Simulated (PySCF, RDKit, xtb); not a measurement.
# C2NSi−: a search for the lowest isomer

Given the formula C2NSi− (charge -1) and nothing else, which arrangement of the atoms is the most stable in the gas at 298.15 K, and what are its properties?

Plan: many cheap relaxations first (GFN2-xTB), then density-functional screening, relaxation at B3LYP-D3(BJ)/def2-SVPD, vibrations (at GFN2-xTB) and a final energy. The numbers are computed, not measured.

1 further run of the same task is left out (set aside as unsound or not needed).

## Step 1: Candidates

All bonding patterns within simple valence rules are listed by program: one Lewis structure each, at most two rings and one unusual centre or charged pair. O–O, O–halogen and N–halogen bonds and N–N–N chains are not drawn. That gives 13 candidates.

```
label                  SMILES     spin
 c078            [C-]#C[Si]#N  singlet
 c115  [C-]1=[N+]2[C-]=[Si]12  singlet
 c299            [C-]#[Si]C#N  singlet
 c334      [C-]#[N+][Si]#[C-]  singlet
 c461         [C-]1=C2[Si]N12  triplet
 c499              N#CC#[Si-]  singlet
 c740         [C-]1=C2[Si]N12  singlet
 c811            [C-]#CN=[Si]  triplet
 c823            [C-]#CN=[Si]  singlet
 c847        [N-]1C2=[Si]=C12  singlet
 c876        [C-]#[N+]C#[Si-]  singlet
 c926          [Si]=C1[C-]=N1  singlet
 c979          [Si]=C1[C-]=N1  triplet
```

Candidates are built by distance geometry, with a force field where one applies, in up to four conformers (letters a to d). 10 starts with atoms placed at random are added, to find patterns that the rules miss.

## Step 2: First filter: tight binding

All 26 starts are relaxed the same way. One of them, c461b (enumerated, embedded by distance geometry and MMFF94), in full:

start.xyz

```xyz
4
c461b
C     -3.011635     0.016740     1.956892
C     -2.800204    -0.636350     0.996436
N     -2.337265     0.569842     0.721596
Si    -0.930399    -0.568902     1.253158
```

On the command line:

```sh
$ xtb start.xyz --gfn 2 --opt --chrg -1 --uhf 2
```

Log (excerpt; [...] marks lines left out):

```text
* xtb version 6.7.1
[...]
          :  # basis functions                  22          :
[...]
          :  # electrons                        18          :
[...]
          :  Hamiltonian                  GFN2-xTB          :
[...]
          :  net charge                         -1          :
          :  unpaired electrons                  2          :
[...]
   *** convergence criteria satisfied after 14 iterations ***
[...]
   *** GEOMETRY OPTIMIZATION CONVERGED AFTER 14 ITERATIONS ***
[...]
   *** convergence criteria satisfied after 3 iterations ***
[...]
         ::                     SUMMARY                     ::
         :::::::::::::::::::::::::::::::::::::::::::::::::::::
         :: total energy              -8.776823068868 Eh    ::
         :: gradient norm              0.000747050563 Eh/a0 ::
         :: HOMO-LUMO gap              1.906681844125 eV    ::
         ::.................................................::
         :: SCC energy                -8.832514068313 Eh    ::
         :: -> isotropic ES            0.172657956327 Eh    ::
         :: -> anisotropic ES         -0.018309336767 Eh    ::
         :: -> anisotropic XC         -0.000164937024 Eh    ::
         :: -> dispersion             -0.002875324220 Eh    ::
         :: repulsion energy           0.055690999445 Eh    ::
         :: add. restraining           0.000000000000 Eh    ::
         :: total charge              -1.000000000000 e     ::
         :::::::::::::::::::::::::::::::::::::::::::::::::::::
[...]
        10        1.0000           -0.0055802              -0.1518 (HOMO)
        11                          0.0644890               1.7548 (LUMO)
[...]
          | TOTAL ENERGY               -8.776823068868 Eh   |
          | GRADIENT NORM               0.000747050563 Eh/α |
          | HOMO-LUMO GAP               1.906681844125 eV   |
           -------------------------------------------------
[...]
```

## Step 3: The minima found

26 of the 26 relaxations converged; the search merged 13 into others by its test of bonds and energy. 

```
label             start         SMILES after     spin  energy (kcal/mol)
 c153            random         [C-]#C[Si]#N  singlet                0.0
c499a             drawn           N#CC#[Si-]  singlet                0.2
c078a             drawn         [C-]#C[Si]#N  singlet                0.4
c823a  drawn and random         [C-]#CN=[Si]  singlet               15.5
c876a             drawn      [C][N][C][Si] ‡  singlet               37.7
c299a             drawn         [C-]#[Si]C#N  singlet               45.5
c334a             drawn   [C-]#[N+][Si]#[C-]  singlet               55.2
c811a             drawn         [C-]#CN=[Si]  triplet               57.1
c926a             drawn       [Si]=C1[C-]=N1  singlet               59.1
 c415  random and drawn    [C]1[C][Si][N]1 ‡  singlet               61.0
 c788  random and drawn    [C]1[N][C][Si]1 ‡  singlet               67.0
c979a             drawn       [Si]=C1[C-]=N1  triplet               86.5
c461b             drawn  [C]1[C]2[Si][N]12 ‡  triplet              105.3
```

‡ marks the bonded skeleton alone, with all bonds drawn single: no Lewis structure was assigned that passes a check against the bond lengths.

GFN2-xTB has no spin polarisation, so it can't rank spin states and is rough for open shells.

## Step 4: Single points on the low minima

A choice of the minima (the low ones first, few conformers of a pattern, up to a cap) and the lowest that fell apart get a single point at r2SCAN-D4/def2-SVPD on the tight-binding geometry, and one at HF/STO-3G for comparison. Some singlets are also tried as triplets at the same geometry (label ending in t). The first, c153:

run.py

```python
from pyscf import gto, dft

mol = gto.M(
    atom='''
C   -1.553880   0.095144   1.323374
C   -0.717418  -0.177169   0.434383
N    1.539538  -0.905680  -1.963015
Si   0.490060  -0.567196  -0.847582
''',
    verbose=3,
    basis='def2-svpd',
    charge=-1,
    max_memory=3720,
)

mf = dft.RKS(mol, xc='r2scan')
mf = mf.density_fit(auxbasis='def2-universal-jkfit')
mf.max_cycle = 100
mf.disp = 'd4'
mf.conv_tol = 1e-09
mf.grids.level = 3
mf.kernel()
if not mf.converged:
    mf = mf.newton().run(mf.mo_coeff, mf.mo_occ)

energy = mf.e_tot
print('Final energy', energy)
```

On the command line:

```sh
$ OMP_NUM_THREADS=2 python run.py
```

Log:

```text
converged SCF energy = -420.034372052599
Final energy -420.03437205259877
```

Run time: 6.6 s. Hardware: 2 threads of Intel Xeon at 2.70GHz, shared host; peak memory 0.35 GiB.

Relative energies in kcal/mol, each column from its lowest structure that stays in one piece:

```
 label           SMILES     spin  GFN2-xTB  HF/STO-3G  r2SCAN-D4/def2-SVPD
 c499a       N#CC#[Si-]  singlet       0.2        0.0                  0.0
 c876a  [C][N][C][Si] ‡  singlet      37.7       37.2                 28.7
 c823a     [C-]#CN=[Si]  singlet      15.5       25.7                 36.1
c499at       N#CC#[Si-]  triplet         –          –                 47.8
  c153     [C-]#C[Si]#N  singlet       0.0       77.3                 68.3
 c078a     [C-]#C[Si]#N  singlet       0.4       77.3                 68.4
 c811a     [C-]#CN=[Si]  triplet      57.1       54.1                 71.3
c876at  [C][N][C][Si] ‡  triplet         –          –                 74.8
```

‡ marks the bonded skeleton alone, with all bonds drawn single: no Lewis structure was assigned that passes a check against the bond lengths.

## Step 5: A second relaxation of flagged starts

The first, c847ar:

start.xyz

```xyz
4

C     -2.098570    -0.516625     1.953013
C     -2.475143    -0.790725     0.555416
N     -3.278454    -0.349201     1.478597
Si    -1.308900     0.533077     0.755803
```

input.py

```python
from pyscf import gto, dft
from pyscf.geomopt.geometric_solver import kernel as optimise

mol = gto.Mole()
mol.atom = 'start.xyz'
mol.basis = 'def2-svpd'
mol.charge = -1
mol.max_memory = 3720
mol.verbose = 3
mol.build()

mf = dft.RKS(mol)
mf.xc = 'r2scan'
mf = mf.density_fit(auxbasis='def2-universal-jkfit')
mf.grids.level = 3
mf.max_cycle = 100
mf.disp = 'd4'
mf.conv_tol = 1e-09
converged, mol_eq = optimise(mf, maxsteps=120, convergence_set='GAU')
print('converged:', converged)
print(mol_eq.tostring())

mf.reset(mol_eq)
mol = mol_eq
mf.kernel()
if not mf.converged:
    mf = mf.newton().run(mf.mo_coeff, mf.mo_occ)
etot = mf.e_tot
print(f'total energy: {etot:.8f} hartree')
```

On the command line:

```sh
$ OMP_NUM_THREADS=2 python input.py
```

Log:

```text
#|     Arguments passed to driver run_optimizer():      |#
convergence_set           GAU
maxiter                   120
----------------------------------------------------------
Custom engine selected.
Bonds will be generated from interatomic distances less than 1.20 times sum of covalent radii
12 internal coordinates being used (instead of 12 Cartesians)
Internal coordinate system (atoms numbered from 1):
Distance 1-2
Distance 1-3
Distance 1-4
Distance 2-3
Distance 2-4
Angle 2-1-3
Angle 2-1-4
Angle 3-1-4
Angle 1-2-3
Angle 1-2-4
Angle 3-2-4
Angle 1-3-2
Angle 1-4-2
Dihedral 3-1-2-4
Dihedral 4-1-2-3
Dihedral 4-1-3-2
Dihedral 3-1-4-2
Dihedral 4-2-3-1
Dihedral 3-2-4-1
Translation-X 1-4
Translation-Y 1-4
Translation-Z 1-4
Rotation-A 1-4
Rotation-B 1-4
Rotation-C 1-4
> ===== Optimization Info: ====
> Job type: Energy minimization
> Maximum number of optimization cycles: 120
> Initial / maximum trust radius (Angstrom): 0.100 / 0.300
> Convergence Criteria:
> Will converge when all 5 criteria are reached:
>  |Delta-E| < 1.00e-06
>  RMS-Grad  < 3.00e-04
>  Max-Grad  < 4.50e-04
>  RMS-Disp  < 1.20e-03
>  Max-Disp  < 1.80e-03
> === End Optimization Info ===

Geometry optimization cycle 1
Cartesian coordinates (Angstrom)
 Atom        New coordinates             dX        dY        dZ
   C  -2.098570  -0.516625   1.953013    0.000000  0.000000  0.000000
   C  -2.475143  -0.790725   0.555416    0.000000  0.000000  0.000000
   N  -3.278454  -0.349201   1.478597    0.000000  0.000000  0.000000
  Si  -1.308900   0.533077   0.755803    0.000000 -0.000000  0.000000

WARN: Mole.unit (angstrom) is changed to Bohr

converged SCF energy = -419.910155764618
--------------- DFRKS_Scanner gradients ---------------
         x                y                z
0 C    -0.0630554125     0.0018579001    -0.1987912411
1 C     0.0257583857     0.0715486191     0.1961535116
2 N     0.0820601211    -0.0227839739    -0.0254751432
3 Si    -0.0443892595    -0.0503964849     0.0280288752
----------------------------------------------
cycle 1: E = -419.910155765  dE = -419.91  norm(grad) = 0.317733
Step    0 : Gradient = 1.589e-01/2.104e-01 (rms/max) Energy = -419.9101557646
Hessian Eigenvalues: 5.00000e-02 5.00000e-02 5.00000e-02 ... 2.96503e-01 4.80750e-01 6.20316e-01

Geometry optimization cycle 2
Cartesian coordinates (Angstrom)
 Atom        New coordinates             dX        dY        dZ
   C  -2.101540  -0.490351   2.047929   -0.002970  0.026274  0.094916
   C  -2.511387  -0.792689   0.467713   -0.036244 -0.001964 -0.087703
   N  -3.304411  -0.390977   1.495295   -0.025957 -0.041776  0.016698
  Si  -1.259555   0.540973   0.735448    0.049345  0.007896 -0.020355
converged SCF energy = -419.963371363787
--------------- DFRKS_Scanner gradients ---------------
         x                y                z
0 C    -0.0138806617    -0.0052963860    -0.0867422997
1 C     0.0177125742     0.0250938147     0.0865140442
2 N    -0.0023529285    -0.0097750022    -0.0051563743
3 Si    -0.0015207607    -0.0101522386     0.0054533904
----------------------------------------------
cycle 2: E = -419.963371364  dE = -0.0532156  norm(grad) = 0.128202
Step    1 : Displace = 7.780e-02/9.770e-02 (rms/max) Trust = 1.000e-01 (=) Grad = 6.410e-02/9.180e-02 (rms/max) E (change) = -419.9633713638 (-5.322e-02) Quality = 1.335
Hessian Eigenvalues: 4.99994e-02 5.00000e-02 5.00000e-02 ... 2.89374e-01 4.77790e-01 6.31056e-01

Geometry optimization cycle 3
Cartesian coordinates (Angstrom)
 Atom        New coordinates             dX        dY        dZ
   C  -2.096443  -0.481310   2.132987    0.005097  0.009041  0.085058
   C  -2.535828  -0.807567   0.387389   -0.024442 -0.014878 -0.080325
   N  -3.266162  -0.377529   1.488865    0.038249  0.013447 -0.006429
  Si  -1.277409   0.541255   0.732786   -0.017854  0.000283 -0.002662
converged SCF energy = -419.984618119071
--------------- DFRKS_Scanner gradients ---------------
         x                y                z
0 C    -0.0067106193    -0.0072168600    -0.0375746507
1 C     0.0112747296     0.0061450722     0.0363176760
2 N    -0.0131362988    -0.0028641608     0.0041415639
3 Si     0.0085347767     0.0037505015    -0.0028302291
----------------------------------------------
cycle 3: E = -419.984618119  dE = -0.0212468  norm(grad) = 0.0573207
Step    2 : Displace = 6.442e-02/8.683e-02 (rms/max) Trust = 1.414e-01 (+) Grad = 2.866e-02/3.885e-02 (rms/max) E (change) = -419.9846181191 (-2.125e-02) Quality = 1.454
Hessian Eigenvalues: 4.99887e-02 5.00000e-02 5.00000e-02 ... 2.95294e-01 4.80980e-01 6.41317e-01

[... 7 lines left out ...]
converged SCF energy = -419.993147463508
[... 18 lines left out ...]
converged SCF energy = -419.993532814009
[... 18 lines left out ...]
converged SCF energy = -419.9935611813
[... 18 lines left out ...]
converged SCF energy = -419.993580363125
[... 18 lines left out ...]
converged SCF energy = -419.993598753968
[... 11 lines left out ...]
Geometry optimization cycle 9
Cartesian coordinates (Angstrom)
 Atom        New coordinates             dX        dY        dZ
   C  -2.046180  -0.416565   2.218931    0.017557  0.015565 -0.005806
   C  -2.608927  -0.814010   0.312537   -0.017536 -0.001882  0.010908
   N  -3.191990  -0.340244   1.483773    0.001662  0.010841  0.005045
  Si  -1.336187   0.517744   0.717028   -0.004253  0.000482 -0.013070
converged SCF energy = -419.993624554407
--------------- DFRKS_Scanner gradients ---------------
         x                y                z
0 C    -0.0009132579     0.0010939677    -0.0020926224
1 C     0.0010377291     0.0011552319    -0.0000376356
2 N     0.0012897646    -0.0003712914     0.0012141236
3 Si    -0.0014656259    -0.0019752921     0.0009445110
----------------------------------------------
cycle 9: E = -419.993624554  dE = -2.58004e-05  norm(grad) = 0.0043635
Step    8 : Displace = 6.230e-03/6.734e-03 (rms/max) Trust = 3.000e-01 (=) Grad = 2.182e-03/2.635e-03 (rms/max) E (change) = -419.9936245544 (-2.580e-05) Quality = 1.152
Hessian Eigenvalues: 1.09234e-02 4.99941e-02 5.00002e-02 ... 2.94866e-01 3.59366e-01 6.58555e-01

Geometry optimization cycle 10
Cartesian coordinates (Angstrom)
 Atom        New coordinates             dX        dY        dZ
   C  -2.028565  -0.401819   2.214045    0.017615  0.014746 -0.004886
   C  -2.625684  -0.815275   0.323030   -0.016757 -0.001265  0.010493
   N  -3.189848  -0.328620   1.488255    0.002142  0.011624  0.004482
  Si  -1.338603   0.520285   0.703022   -0.002416  0.002540 -0.014006
converged SCF energy = -419.993647548504
--------------- DFRKS_Scanner gradients ---------------
         x                y                z
0 C    -0.0005673414     0.0007495424    -0.0019551259
1 C     0.0006952507     0.0007720493     0.0004165137
2 N     0.0011035850    -0.0001237032     0.0005592589
3 Si    -0.0013082004    -0.0014998219     0.0010074115
----------------------------------------------
cycle 10: E = -419.993647549  dE = -2.29941e-05  norm(grad) = 0.00353282
Step    9 : Displace = 5.839e-03/6.369e-03 (rms/max) Trust = 3.000e-01 (=) Grad = 1.766e-03/2.231e-03 (rms/max) E (change) = -419.9936475485 (-2.299e-05) Quality = 1.189
Hessian Eigenvalues: 1.01686e-02 4.99229e-02 4.99981e-02 ... 2.31291e-01 3.02746e-01 6.25006e-01

Geometry optimization cycle 11
Cartesian coordinates (Angstrom)
 Atom        New coordinates             dX        dY        dZ
   C  -2.017007  -0.392283   2.212017    0.011558  0.009536 -0.002028
   C  -2.635446  -0.814567   0.328653   -0.009763  0.000708  0.005623
   N  -3.187807  -0.320369   1.490529    0.002041  0.008250  0.002274
  Si  -1.337703   0.523990   0.693291    0.000900  0.003706 -0.009732
converged SCF energy = -419.993661858754
--------------- DFRKS_Scanner gradients ---------------
         x                y                z
0 C    -0.0001624335     0.0001173505    -0.0007661631
1 C     0.0002152202     0.0001359124     0.0003418445
2 N     0.0003816481     0.0000786856     0.0000532810
3 Si    -0.0005184646    -0.0004386498     0.0004010416
----------------------------------------------
cycle 11: E = -419.993661859  dE = -1.43102e-05  norm(grad) = 0.00125919
Step   10 : Displace = 3.652e-03/4.222e-03 (rms/max) Trust = 3.000e-01 (=) Grad = 6.296e-04/7.919e-04 (rms/max) E (change) = -419.9936618588 (-1.431e-05) Quality = 1.113
Hessian Eigenvalues: 1.03534e-02 4.80009e-02 4.99964e-02 ... 1.74659e-01 3.01824e-01 6.12397e-01

Geometry optimization cycle 12
Cartesian coordinates (Angstrom)
 Atom        New coordinates             dX        dY        dZ
   C  -2.014210  -0.389463   2.212046    0.002797  0.002821  0.000029
   C  -2.636306  -0.812504   0.328542   -0.000860  0.002063 -0.000111
   N  -3.186503  -0.317740   1.490400    0.001304  0.002629 -0.000129
  Si  -1.335493   0.526219   0.691125    0.002210  0.002228 -0.002165
converged SCF energy = -419.993663851602
--------------- DFRKS_Scanner gradients ---------------
         x                y                z
0 C     0.0000211167    -0.0000727088    -0.0000335943
1 C     0.0000009586    -0.0000973161     0.0000564253
2 N    -0.0000503189     0.0000502544    -0.0000164855
3 Si    -0.0000564192     0.0000115639     0.0000254661
----------------------------------------------
cycle 12: E = -419.993663852  dE = -1.99285e-06  norm(grad) = 0.000169738
Step   11 : Displace = 9.663e-04/1.099e-03 (rms/max) Trust = 3.000e-01 (=) Grad = 8.487e-05/1.125e-04 (rms/max) E (change) = -419.9936638516 (-1.993e-06) Quality = 0.885
Hessian Eigenvalues: 1.01458e-02 3.57155e-02 4.99939e-02 ... 1.99562e-01 3.01845e-01 6.21939e-01

Geometry optimization cycle 13
Cartesian coordinates (Angstrom)
 Atom        New coordinates             dX        dY        dZ
   C  -2.012975  -0.387820   2.211794    0.001235  0.001643 -0.000252
   C  -2.635412  -0.810334   0.327769    0.000894  0.002170 -0.000773
   N  -3.185299  -0.315917   1.489775    0.001204  0.001823 -0.000625
  Si  -1.333620   0.527786   0.690739    0.001873  0.001567 -0.000386
converged SCF energy = -419.993663880288
--------------- DFRKS_Scanner gradients ---------------
         x                y                z
0 C     0.0000558148    -0.0000679226     0.0001382857
1 C    -0.0000572030    -0.0001035515    -0.0000280562
2 N    -0.0001361574    -0.0000099521    -0.0000227730
3 Si     0.0000527269     0.0000731421    -0.0000553241
----------------------------------------------
cycle 13: E = -419.99366388  dE = -2.86863e-08  norm(grad) = 0.000268293
Step   12 : Displace = 2.822e-04/3.118e-04 (rms/max) Trust = 3.000e-01 (=) Grad = 1.341e-04/1.639e-04 (rms/max) E (change) = -419.9936638803 (-2.869e-08) Quality = 0.077
Hessian Eigenvalues: 1.01458e-02 3.57155e-02 4.99939e-02 ... 1.99562e-01 3.01845e-01 6.21939e-01
Converged! =D

converged: True
C          -2.01297464       -0.38781988        2.21179379
C          -2.63541208       -0.81033439        0.32776891
N          -3.18529908       -0.31591674        1.48977465
Si         -1.33362031        0.52778601        0.69073882
converged SCF energy = -419.993663880593
total energy: -419.99366388 hartree
```

Run time: 70 s. Hardware: 2 threads of Intel Xeon at 2.70GHz, shared host; peak memory 0.75 GiB.

Energies at r2SCAN-D4/def2-SVPD after that relaxation, from the lowest structure of the screen (which was not relaxed at this level):

```
 label             SMILES     spin  energy (kcal/mol)
c847ar  [C]1[N][C][Si]1 ‡  singlet               93.8
```

‡ marks the bonded skeleton alone, with all bonds drawn single: no Lewis structure was assigned that passes a check against the bond lengths.

[end of part 1 of 3]
